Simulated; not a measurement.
# La2AlN2: from a guess to a relaxed structure, part 3 of 3

Where does this trial cell of La2AlN2 go when cell and atoms are let free?

DFT PBE, scalar-relativistic, plane waves, PAW.

**5. Variant: mixing.algorithm broyden, mixing.beta 0.1, mixing.ndim 8**

input.yaml reads:

```yaml
crystal:
  lattice:
    - [3.7548262308, 0.0, 0.0]
    - [0.0, 3.7548262308, 0.0]
    - [0.0, 0.0, 8.0845928852]
  atoms:
    - { symbol: La, position: [0.5, 0.5, 0.3034572022] }
    - { symbol: La, position: [0.5, 0.5, 0.6965427978] }
    - { symbol: Al, position: [0.0, 0.0, 0.0] }
    - { symbol: "N", position: [0.5, 0.0, 0.5] }
    - { symbol: "N", position: [0.0, 0.5, 0.5] }
basis:
  ecutwfc: 420
kpoints:
  mp_grid: { grid: [10, 10, 6] }
hamiltonian:
  xc: pbe
scf:
  occupations: { method: gaussian, width: 0.1 }
  mixing: { algorithm: broyden, beta: 0.1, ndim: 8 }
output:
  forces: true
  eigenvalues: true
  stress: true
```

On the command line:

```bash
$ dft run input.yaml --threads 1 --pin off --max-ram 2560MiB --backend cpu --events-out ev --progress --plain --runs-dir out
```

Output, shortened:

```text
Warning: RAYON_NUM_THREADS=1 ignored (pool sized by the plan → 1); use --threads N
[...]
Pseudopotentials: kind: paw
Pseudopotential: La, paw, valence charge 11, recommended cutoff 420 eV (normal), La.paw
Pseudopotential: Al, paw, valence charge 3, recommended cutoff 420 eV (normal), Al.paw
Pseudopotential: N, paw, valence charge 5, recommended cutoff 420 eV (normal), N.paw
Functional definition: PBE
[...]
Crystal: 5 atoms, lattice volume = 113.982 Å³
[...]
  atom   2  La     0.00000000     0.00000000    -0.00015314
  atom   3  Al     0.00000000     0.00000000     0.00000000
  atom   4  N     -0.00000000     0.00000000     0.00000000
  atom   5  N      0.00000000     0.00000000     0.00000000
[...]
--- Stress (GPa, compression-positive) ---
       -0.011455       0.000000       0.000000
        0.000000      -0.011455       0.000000
        0.000000       0.000000      -0.038637
  P = ⅓ Tr σ = -0.0205 GPa (-0.205 kbar)
--- Band table (eV; the first three rows and the last of 84) ---
[... band rows left out ...]
[...]
```

Run time: 33 s. Hardware: 1 thread of Intel Xeon at 2.50GHz (Skylake/Cascade Lake), shared host; peak memory 0.51 GiB.

```
    run     ending  energy change  pressure (GPa)  gap (eV)  force (eV/Å)  cycles     time
 step 4  converged              0             0.0      0.00          0.00       -  3.4 min
variant  converged   0.0 meV/atom             0.0      0.00          0.00      11     33 s
```

The changed mixing doesn't alter the result here (within 0.5 meV/atom).

**6. Outcome**

The summary covers parts 1 to 3. Changes of volume or cell count from the first structure of part 1.

| quantity | value |
| --- | --- |
| symmetry at the end (tolerance 0.05 Å) | space group P4/mmm (No. 123) |
| conventional cell | a = 3.755 Å, b = 3.755 Å, c = 8.085 Å, α = 90.00°, β = 90.00°, γ = 90.00° |
| volume | 22.80 Å³/atom |
| energy over the elements (uncorrected; H, N, O, F and Cl as molecules) | -0.06 eV/atom |
| gap on the mesh | none (metal) |

The space group P4/mmm (No. 123) is kept, and the volume per atom grows by 10.1 % from the first guess. It lies below the elements, which doesn't yet make it stable: competing phases were not computed in this session. No finished test with a distortion of lower symmetry is shown, so the end may be a saddle point. Spin-orbit coupling is left out for La. Spin polarisation is off in the runs that give these values; a magnetic solution could lie lower.
